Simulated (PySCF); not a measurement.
**CBr4: a search over shapes**

Which structure of CBr4 lies lowest? The starts are tetrahedral and square planar; the spin state tried: singlet. Each end point is tested by its vibrations.

The runs use PySCF 2.14.0; B3LYP, basis C def2-TZVP, Br def2-TZVP, no relativity, density fitting.

**1. Starting geometry**

5 atoms, charge 0, spin multiplicity 1.

Bond lengths: C1–Br2 1.890 Å, C1–Br3 1.890 Å, C1–Br4 1.890 Å, C1–Br5 1.890 Å. Angles: Br2–C1–Br3 109.5°, Br2–C1–Br4 109.5°, Br2–C1–Br5 109.5°, Br3–C1–Br4 109.5°, Br3–C1–Br5 109.5°, Br4–C1–Br5 109.5°.

Coordinates in bohr (charge 0 multiplicity 1):
```
C     0.0000    0.0000    0.0000
Br    2.9164    0.0000    2.0619
Br   -2.9164    0.0000    2.0619
Br    0.0000    2.9164   -2.0619
Br    0.0000   -2.9164   -2.0619
```

**2. The SCF at the typed geometry**

One driver script runs all steps and calls PySCF; scf.py shows how it sets up the SCF of each step. The optimiser is the driver's own. After this first run the driver tries any further starts and a stability analysis.

scf.py

```python
from pyscf import gto, scf, dft
mol = gto.M(atom='''
C      0.000000     0.000000     0.000000
Br     1.543300     0.000000     1.091100
Br    -1.543300     0.000000     1.091100
Br     0.000000     1.543300    -1.091100
Br    -0.000000    -1.543300    -1.091100''',
    basis={'C': 'def2-TZVP', 'Br': 'def2-TZVP'},
    charge=0, spin=0)
mf = dft.RKS(mol, xc='B3LYP')
mf.grids.atom_grid = (50, 194)
aux = {'C': 'def2-universal-JKFIT', 'Br': 'def2-universal-JKFIT'}
mf = mf.density_fit(auxbasis=aux)
mf.conv_tol = 1e-08
mf.diis_space = 10
mf.max_cycle = 60
mf.init_guess = 'minao'
mf.verbose = 4
mf.kernel()
```

Started as:

```
OMP_NUM_THREADS=4 python axn.py task.json out
```

The log of the run:

```text
init E= -10331.3166314271
  HOMO = -0.287658944315488  LUMO = -0.10189974043973  gap/eV = 5.05477
cycle= 1 E= -10334.7281483721  delta_E= -3.41  |g|= 0.751  |ddm|= 2.49
  HOMO = -0.313113217057608  LUMO = -0.150567070844971  gap/eV = 4.42311
cycle= 2 E= -10334.4397618526  delta_E= 0.288  |g|= 1.32  |ddm|= 1.07
  HOMO = -0.285236414603986  LUMO = -0.0754035771937609  gap/eV = 5.70984
cycle= 3 E= -10334.7911350671  delta_E= -0.351  |g|= 0.32  |ddm|= 0.884
  HOMO = -0.289371846752178  LUMO = -0.0875473434975902  gap/eV = 5.49192
cycle= 4 E= -10334.80857312  delta_E= -0.0174  |g|= 0.0432  |ddm|= 0.191
  HOMO = -0.290996629131044  LUMO = -0.0867890568686498  gap/eV = 5.55677
cycle= 5 E= -10334.8089636516  delta_E= -0.000391  |g|= 0.00485  |ddm|= 0.0295
  HOMO = -0.290240601511184  LUMO = -0.0861518054794068  gap/eV = 5.55354
cycle= 6 E= -10334.808968193  delta_E= -4.54e-06  |g|= 0.00103  |ddm|= 0.00615
  HOMO = -0.290312899350352  LUMO = -0.0861798940627772  gap/eV = 5.55474
cycle= 7 E= -10334.8089684333  delta_E= -2.4e-07  |g|= 0.000103  |ddm|= 0.000847
  HOMO = -0.290328689745704  LUMO = -0.0861973534358889  gap/eV = 5.55470
cycle= 8 E= -10334.8089684364  delta_E= -3.04e-09  |g|= 1.53e-05  |ddm|= 0.000177
  HOMO = -0.290326147128431  LUMO = -0.0861929467961637  gap/eV = 5.55475
Extra cycle  E= -10334.8089684364  delta_E= -5.82e-11  |g|= 1.32e-05  |ddm|= 2.99e-05
converged SCF energy = -10334.8089684364
```

This step, with its further starts and checks, needed 27 s of wall time on 4 threads of Intel Xeon 6975P-C (Granite Rapids), shared host.

No lower closed-shell solution turned up in the test of internal stability.

**3. Tetrahedral start, singlet: relaxation**

The program finds Td symmetry in the start, which this walk keeps.

scf.py, as its differences from that of step 2:

```diff
@@ -3,5 +3,5 @@
-C      0.000000     0.000000     0.000000
-Br     1.543300     0.000000     1.091100
-Br    -1.543300     0.000000     1.091100
-Br     0.000000     1.543300    -1.091100
-Br    -0.000000    -1.543300    -1.091100''',
+C     -0.000000     0.000000    -0.000000
+Br     1.543216     0.000000     1.091219
+Br    -1.543216     0.000000     1.091219
+Br    -0.000000     1.543216    -1.091219
+Br    -0.000000    -1.543216    -1.091219''',
@@ -17 +16,0 @@
-mf.init_guess = 'minao'
```

Energy and gradient, step by step:

```csv
step,energy (Eh),change (kJ/mol),largest symmetric gradient (Eh/bohr)
0,-10334.808968,0.00,0.02527
1,-10334.815053,-15.97,0.00978
2,-10334.816274,-19.18,0.00146
3,-10334.816304,-19.26,0.00010
4,-10334.816304,-19.26,0.00000
```

The walk took 40 s.

Positions (Å) and forces (eV/Å) along the way:

```
step 0
C    0.000   0.000   0.000   0.000   0.000   0.000
Br   1.543   0.000   1.091   1.299   0.000   0.920
Br  -1.543   0.000   1.091  -1.299   0.000   0.920
Br   0.000   1.543  -1.091   0.000   1.299  -0.920
Br   0.000  -1.543  -1.091   0.000  -1.299  -0.920
step 1
C    0.000   0.000   0.000   0.000   0.000   0.000
Br   1.574   0.000   1.113   0.503   0.000   0.356
Br  -1.574   0.000   1.113  -0.503   0.000   0.356
Br   0.000   1.574  -1.113   0.000   0.503  -0.356
Br   0.000  -1.574  -1.113   0.000  -0.503  -0.356
step 2
C    0.000   0.000   0.000   0.000   0.000   0.000
Br   1.594   0.000   1.127   0.075   0.000   0.053
Br  -1.594   0.000   1.127  -0.075   0.000   0.053
Br   0.000   1.594  -1.127   0.000   0.075  -0.053
Br   0.000  -1.594  -1.127   0.000  -0.075  -0.053
step 3
C    0.000   0.000   0.000   0.000   0.000   0.000
Br   1.597   0.000   1.129   0.005   0.000   0.004
Br  -1.597   0.000   1.129  -0.005   0.000   0.004
Br   0.000   1.597  -1.129   0.000   0.005  -0.004
Br   0.000  -1.597  -1.129   0.000  -0.005  -0.004
step 4
C    0.000   0.000   0.000   0.000   0.000   0.000
Br   1.597   0.000   1.130   0.000   0.000   0.000
Br  -1.597   0.000   1.130   0.000   0.000   0.000
Br   0.000   1.597  -1.130   0.000   0.000   0.000
Br   0.000  -1.597  -1.130   0.000   0.000   0.000
```

After 4 steps and 19.3 kJ/mol it ends at Td: C–Br 1.956 Å (×4); Br–C–Br 109.5° (×6).

**4. Frequencies**

On the finer grid the gradient is checked again; gradients at displacements of ±0.02 bohr then give force constants and infrared intensities.

scf.py, as its differences from that of step 3:

```diff
@@ -3,5 +3,5 @@
-C     -0.000000     0.000000    -0.000000
-Br     1.543216     0.000000     1.091219
-Br    -1.543216     0.000000     1.091219
-Br    -0.000000     1.543216    -1.091219
-Br    -0.000000    -1.543216    -1.091219''',
+C      0.000000     0.000000    -0.000000
+Br     1.597368     0.000000     1.129510
+Br    -1.597368     0.000000     1.129510
+Br     0.000000     1.597368    -1.129510
+Br     0.000000    -1.597368    -1.129510''',
@@ -11 +11 @@
-mf.grids.atom_grid = (50, 194)
+mf.grids.atom_grid = (75, 302)
@@ -14 +14 @@
-mf.conv_tol = 1e-08
+mf.conv_tol = 1e-10
```

The driver hands on the density of the step before, so the log starts near convergence.

SCF at the final geometry:

```text
init E= -10334.8161037564
  HOMO = -0.294791965418894  LUMO = -0.109486967070936  gap/eV = 5.04241
cycle= 1 E= -10334.8161037562  delta_E= 2.06e-10  |g|= 3.28e-05  |ddm|= 2.73e-05
  HOMO = -0.294793882875688  LUMO = -0.109492675442024  gap/eV = 5.04230
cycle= 2 E= -10334.8161037548  delta_E= 1.38e-09  |g|= 8.3e-05  |ddm|= 6.82e-05
  HOMO = -0.294792621194014  LUMO = -0.109488682931151  gap/eV = 5.04238
cycle= 3 E= -10334.8161037564  delta_E= -1.63e-09  |g|= 1.03e-06  |ddm|= 4.87e-05
  HOMO = -0.294792564454673  LUMO = -0.109488632754687  gap/eV = 5.04238
cycle= 4 E= -10334.8161037564  delta_E= 3.64e-12  |g|= 1.53e-08  |ddm|= 5.98e-07
  HOMO = -0.294792566497519  LUMO = -0.109488633727697  gap/eV = 5.04238
Extra cycle  E= -10334.8161037564  delta_E= -1.46e-11  |g|= 1.31e-08  |ddm|= 2.41e-08
converged SCF energy = -10334.8161037564
```

The whole step took 59 s.

Geometry: Td; C–Br 1.956 Å (×4); Br–C–Br 109.5° (×6).

Modes, for the most abundant isotopes:

| symmetry | ω (cm⁻¹) | IR (km/mol) |
| --- | --- | --- |
| e | 123 | 0.0 |
| t2 | 181 | 0.9 |
| a1 | 264 | 0.0 |
| t2 | 639 | 317 |

Every mode is real; the point is a minimum.

Constants and moments:

```
Dipole moment                                                   : 0.00 D
Highest occupied level                                          : -8.02 eV
Lowest empty level                                              : -2.98 eV
Rotational constants                                            : 0.02093, 0.02093, 0.02093 cm⁻¹
Zero-point energy                                               : 17.8 kJ/mol
Principal polarisabilities                                      : 92.1, 92.1, 92.1 bohr³
Atomisation energy without zero-point energy                    : 1031 kJ/mol
Principal traceless quadrupole moments about the centre of mass : 0.00, 0.00, 0.00 D Å
Entropy at 298.15 K and 1 bar                                   : 358.7 J/(mol K)
Heat capacity Cp at 298.15 K                                    : 92.0 J/(mol K)
Enthalpy at 298.15 K above 0 K                                  : 20.52 kJ/mol
Rotational symmetry number                                      : 12
```

Populations by atom (charges in e):

```tsv
atom	Mulliken	Löwdin	polar tensor	Mayer order to C1
C1	-0.01	-1.16	1.10	–
Br2,3,4,5	0.00	0.29	-0.27	1.08
```

Outer orbital energies (eV). occupied: -9.44, -9.44, -8.81, -8.81, -8.81, -8.02, -8.02, -8.02; empty: -2.98, -1.17, -1.17, -1.17.

Mulliken populations on C1: s 3.27, p 2.51, d 0.22, f 0.01.

**5. Relaxing the singlet from the square planar start**

The program finds D4h symmetry in the start, which this walk keeps.

scf.py, as its differences from that of step 4:

```diff
@@ -3,5 +3,5 @@
-C      0.000000     0.000000    -0.000000
-Br     1.597368     0.000000     1.129510
-Br    -1.597368     0.000000     1.129510
-Br     0.000000     1.597368    -1.129510
-Br     0.000000    -1.597368    -1.129510''',
+C      0.000000     0.000000     0.000000
+Br     1.890000     0.000000     0.000000
+Br     0.000000     1.890000     0.000000
+Br    -1.890000    -0.000000     0.000000
+Br     0.000000    -1.890000     0.000000''',
@@ -11 +11 @@
-mf.grids.atom_grid = (75, 302)
+mf.grids.atom_grid = (50, 194)
@@ -14 +14 @@
-mf.conv_tol = 1e-10
+mf.conv_tol = 1e-08
```

Steps of the walk:

```csv
step,energy (Eh),change (kJ/mol),largest symmetric gradient (Eh/bohr)
0,-10334.571312,0.00,0.10791
1,-10334.630084,-154.31,0.04223
2,-10334.643974,-190.77,0.01572
3,-10334.646680,-197.88,0.00365
4,-10334.646853,-198.33,0.00043
5,-10334.646856,-198.34,0.00001
```

The walk took 48 s.

Geometry (Å) and forces (eV/Å) at some steps:

```
step 0
C    0.000   0.000   0.000   0.000   0.000   0.000
Br   1.890   0.000   0.000   5.549   0.000   0.000
Br   0.000   1.890   0.000   0.000   5.549   0.000
Br  -1.890   0.000   0.000  -5.549   0.000   0.000
Br   0.000  -1.890   0.000   0.000  -5.549   0.000
step 1
C    0.000   0.000   0.000   0.000   0.000   0.000
Br   1.997   0.000   0.000   2.171   0.000   0.000
Br   0.000   1.997   0.000   0.000   2.171   0.000
Br  -1.997   0.000   0.000  -2.171   0.000   0.000
Br   0.000  -1.997   0.000   0.000  -2.171   0.000
step 3
C    0.000   0.000   0.000   0.000   0.000   0.000
Br   2.100   0.000   0.000   0.188   0.000   0.000
Br   0.000   2.100   0.000   0.000   0.188   0.000
Br  -2.100   0.000   0.000  -0.188   0.000   0.000
Br   0.000  -2.100   0.000   0.000  -0.188   0.000
step 5
C    0.000   0.000   0.000   0.000   0.000   0.000
Br   2.113   0.000   0.000   0.001   0.000   0.000
Br   0.000   2.113   0.000   0.000   0.001   0.000
Br  -2.113   0.000   0.000  -0.001   0.000   0.000
Br   0.000  -2.113   0.000   0.000  -0.001   0.000
```

It settles in D4h symmetry, 198.3 kJ/mol below the start, after 5 steps: C–Br 2.113 Å (×4); Br–C–Br 90.0° (×4), Br–C–Br 180.0° (×2).

**6. Hessian and properties**

The same treatment as at the point before.

scf.py, as its differences from that of step 5:

```diff
@@ -3,5 +3,5 @@
-C      0.000000     0.000000     0.000000
-Br     1.890000     0.000000     0.000000
-Br     0.000000     1.890000     0.000000
-Br    -1.890000    -0.000000     0.000000
-Br     0.000000    -1.890000     0.000000''',
+C     -0.000000     0.000000     0.000000
+Br     2.112897     0.000000     0.000000
+Br     0.000000     2.112897     0.000000
+Br    -2.112897    -0.000000     0.000000
+Br    -0.000000    -2.112897     0.000000''',
@@ -11 +11 @@
-mf.grids.atom_grid = (50, 194)
+mf.grids.atom_grid = (75, 302)
@@ -14 +14 @@
-mf.conv_tol = 1e-08
+mf.conv_tol = 1e-10
```

SCF at the final geometry:

```text
init E= -10334.6465303684
  HOMO = -0.256199499523532  LUMO = -0.187439565790354  gap/eV = 1.87105
cycle= 1 E= -10334.6465303684  delta_E= 1.82e-12  |g|= 3.93e-06  |ddm|= 4.25e-06
  HOMO = -0.256199832153769  LUMO = -0.18744066336489  gap/eV = 1.87103
Extra cycle  E= -10334.6465303684  delta_E= 2.18e-11  |g|= 1.04e-05  |ddm|= 9.73e-06
converged SCF energy = -10334.6465303684
```

The whole step needed 69 s of wall time on 4 threads of Intel Xeon 6975P-C (Granite Rapids), shared host.

Geometry: D4h; C–Br 2.113 Å (×4); Br–C–Br 90.0° (×4), Br–C–Br 180.0° (×2).

Modes, for the most abundant isotopes:

| symmetry | ω (cm⁻¹) | IR (km/mol) |
| --- | --- | --- |
| b2u | 130i | 0.0 |
| b1g | 58i | 0.0 |
| eu | 122 | 533 |
| b2g | 217 | 0.0 |
| a1g | 219 | 0.0 |
| eu | 276 | 608 |
| a2u | 446 | 2.0 |

2 modes are imaginary, the largest at 130i cm⁻¹: a saddle point, not a minimum.

Properties at this point:

* Dipole moment: 0.00 D
* Highest occupied level: -6.97 eV
* Lowest empty level: -5.10 eV
* Rotational constants: 0.02392, 0.02392, 0.01196 cm⁻¹
* Zero-point energy (real modes): 10.0 kJ/mol
* Principal polarisabilities: 57.5, 140.2, 140.2 bohr³
* Atomisation energy without zero-point energy: 586 kJ/mol
* Principal traceless quadrupole moments about the centre of mass: -0.78, 0.39, 0.39 D Å

Populations by atom (charges in e):

| atom | Mulliken | Löwdin | polar tensor | Mayer order to C1 |
| --- | --- | --- | --- | --- |
| C1 | 0.05 | -0.74 | 1.66 | – |
| Br2,3,4,5 | -0.01 | 0.19 | -0.42 | 0.99 |

Outer orbital energies (eV). occupied: -10.42, -8.86, -8.86, -8.31, -8.31, -8.20, -7.81, -6.97; empty: -5.10, -5.01, -1.33, -1.33.

Mulliken populations on C1: s 3.47, p 2.29, d 0.20, f 0.01.

**7. Following the imaginary mode**


The program finds D2d symmetry in the start, which this walk keeps.

scf.py, as its differences from that of step 6:

```diff
@@ -3,5 +3,5 @@
-C     -0.000000     0.000000     0.000000
-Br     2.112897     0.000000     0.000000
-Br     0.000000     2.112897     0.000000
-Br    -2.112897    -0.000000     0.000000
-Br    -0.000000    -2.112897     0.000000''',
+C      0.000000     0.000000    -0.000000
+Br     2.112897     0.000000    -0.250000
+Br    -0.000000     2.112897     0.250000
+Br    -2.112897    -0.000000    -0.250000
+Br     0.000000    -2.112897     0.250000''',
@@ -11 +11 @@
-mf.grids.atom_grid = (75, 302)
+mf.grids.atom_grid = (50, 194)
@@ -14 +14 @@
-mf.conv_tol = 1e-10
+mf.conv_tol = 1e-08
```

Energy and gradient, step by step:

```csv
step,energy (Eh),change (kJ/mol),largest symmetric gradient (Eh/bohr)
0,-10334.664798,0.00,0.01570
1,-10334.697950,-87.04,0.02029
2,-10334.733253,-179.73,0.02945
3,-10334.773902,-286.45,0.03015
4,-10334.806886,-373.05,0.01099
5,-10334.816230,-397.58,0.00234
6,-10334.816259,-397.66,0.00179
7,-10334.816304,-397.78,0.00004
```

The walk took 67 s.

Positions (Å) and forces (eV/Å) along the way:

```
step 0
C    0.000   0.000   0.000   0.000   0.000   0.000
Br   2.113   0.000  -0.250  -0.611   0.000  -0.807
Br   0.000   2.113   0.250   0.000  -0.610   0.808
Br  -2.113   0.000  -0.250   0.611   0.000  -0.807
Br   0.000  -2.113   0.250   0.000   0.610   0.808
step 1
C    0.000   0.000   0.000   0.000   0.000   0.000
Br   2.064   0.000  -0.455  -1.043   0.000  -0.909
Br   0.000   2.064   0.455   0.000  -1.043   0.909
Br  -2.064   0.000  -0.455   1.043   0.000  -0.909
Br   0.000  -2.064   0.455   0.000   1.043   0.909
step 4
C    0.000   0.000   0.000   0.000   0.000   0.000
Br   1.713   0.000  -0.991  -0.565   0.000  -0.392
Br   0.000   1.713   0.991   0.000  -0.565   0.392
Br  -1.713   0.000  -0.991   0.565   0.000  -0.392
Br   0.000  -1.713   0.991   0.000   0.565   0.392
step 7
C    0.000   0.000   0.000   0.000   0.000   0.000
Br   1.597   0.000  -1.130  -0.001   0.000   0.002
Br   0.000   1.597   1.130   0.000  -0.001  -0.002
Br  -1.597   0.000  -1.130   0.001   0.000   0.002
Br   0.000  -1.597   1.130   0.000   0.001  -0.002
```

It settles in Td symmetry, 397.8 kJ/mol below the start, after 7 steps: C–Br 1.956 Å (×4); Br–C–Br 109.5° (×6).

**8. The points found, side by side**

| spin | group | bonds | imaginary modes (cm⁻¹) | ΔE (kJ/mol) | with zero-point energy |
| --- | --- | --- | --- | --- | --- |
| singlet | Td | C–Br 1.956 Å (×4) | none | 0.0 | 0.0 |
| singlet | D4h | C–Br 2.113 Å (×4) | 130i, 58i | 445.2 | – |

**9. Density, ELF, potential and orbitals**

The plane holds C1 at (0.00, 0.00), Br2 at (1.96, 0.00), Br3 at (-0.65, 1.84) Å. Columns run from x = -2.55 to 4.35 Å, rows from y = 4.05 (top) to -1.95 Å, in steps of 0.3 Å.

Density (cut at 5 e/Å³):

Ten steps from '0' (0.000 e/Å³) to '9' (5.000 e/Å³), finer at the low end (step k begins (100^(k/10) - 1)/99 of the way up):
```
000000000000000000000000
000000000000000000000000
000001111000000000000000
000112222210000000000000
001234554321000000000000
012356776532100000000000
013468998642100000000000
013579999642100000000000
013579999642111111000000
013467997542223332100000
012356666543344554210000
001234566654456765421000
000123567765579997531000
000123579976679998531000
000123579976679998531000
000123467765579997531000
000123455544456765421000
000112333332344554210000
000112222211123332100000
000011111100011111000000
000001111000000000000000
```

ELF (0 where the density is under 0.005 e/Å³):

Ten even steps from '0' (0.00) to '9' (0.89):
```
000000000000000000000000
000000011110000000000000
000011234442000000000000
011234567775200000000000
124566789987400000000000
357875348998400000000000
578971642998300001000000
689946272796100134210000
689954782673003677531000
589982222641027998752000
367887568731269999863000
023456799864577689863100
000013796578742425763100
000002645569818281653100
000002545569818281653100
000002574378742425763100
000001356554577689863100
000000123211379999863000
000000000000158999752000
000000000000036887631000
000000000000003555310000
```

Electrostatic potential (cut at 20 V):

Ten steps from '0' (-0.18 V) to '9' (20.00 V), finer at the low end (step k begins (100^(k/10) - 1)/99 of the way up):
```
222333332211111011111111
223344443221100000111111
233455554321000000011111
234566766431000000001111
234678987642000000001111
235799999853100000001111
235899999974210000001111
136899999975321100111111
135899999985433322222222
025799999976555554333222
124689999876678877543322
123568899987899999764432
123467899998999999975433
123457999999999999976433
123457999999999999976433
123457899998999999975433
123456789987899999764432
012456677766678876543322
012345566655555554332222
001234455444333322222222
000123333333221100111111
```

Along C1–Br2 (1.956 Å) the density is least, 1.03 e/Å³, about 0.88 Å from C1; ELF there is 0.85.

Values on the line from C1 (at 0) through Br2 (at 1.956 Å):

```csv
distance (Å),density (e/Å³),ELF,electrostatic potential (V)
-0.68,0.708,0.546,19.6
-0.49,1.24,0.381,44.3
-0.29,2.88,0.0663,117
-0.10,97.1,0.999,579
0.20,12.9,0.692,219
0.39,1.87,0.208,69.6
0.59,1.37,0.851,29.1
0.78,1.08,0.883,16.6
0.98,1.04,0.789,17.7
1.17,1.27,0.477,32
1.37,2.44,0.141,69.2
1.57,17.5,0.626,176
1.76,125,0.518,798
2.05,679,0.684,2.64e+03
2.25,54.6,0.777,335
2.45,5.68,0.296,106
2.64,1.44,0.243,45.5
2.84,0.714,0.584,21.4
3.03,0.343,0.593,10.7
```

Making the fields took 3 s.

**10. Outcome**

| quantity | value |
| --- | --- |
| lowest minimum | singlet, Td |
| geometry | C–Br 1.956 Å (×4); Br–C–Br 109.5° (×6) |
| wavenumbers (cm⁻¹) | 123 (e), 181 (t2), 264 (a1), 639 (t2) |
| dipole moment | 0.00 D |
| highest occupied, lowest empty level | -8.02, -2.98 eV |
| polar-tensor charge of C1 | +1.10 e |
| zero-point energy | 17.8 kJ/mol |
| entropy at 298.15 K | 358.7 J/(mol K) |
| atomisation energy (no zero-point energy) | 1031 kJ/mol |

In words: The lowest minimum found is the singlet of Td symmetry. In the infrared the band at 639 cm⁻¹ (t2) leads. C1 has a polar-tensor charge of +1.1 e (a dipole derivative, not a static charge), yet symmetry cancels the bond dipoles. A search over typed starts can miss a lower isomer.

The search up to here needed 5.6 min of wall time on 4 threads of Intel Xeon 6975P-C (Granite Rapids), shared host.
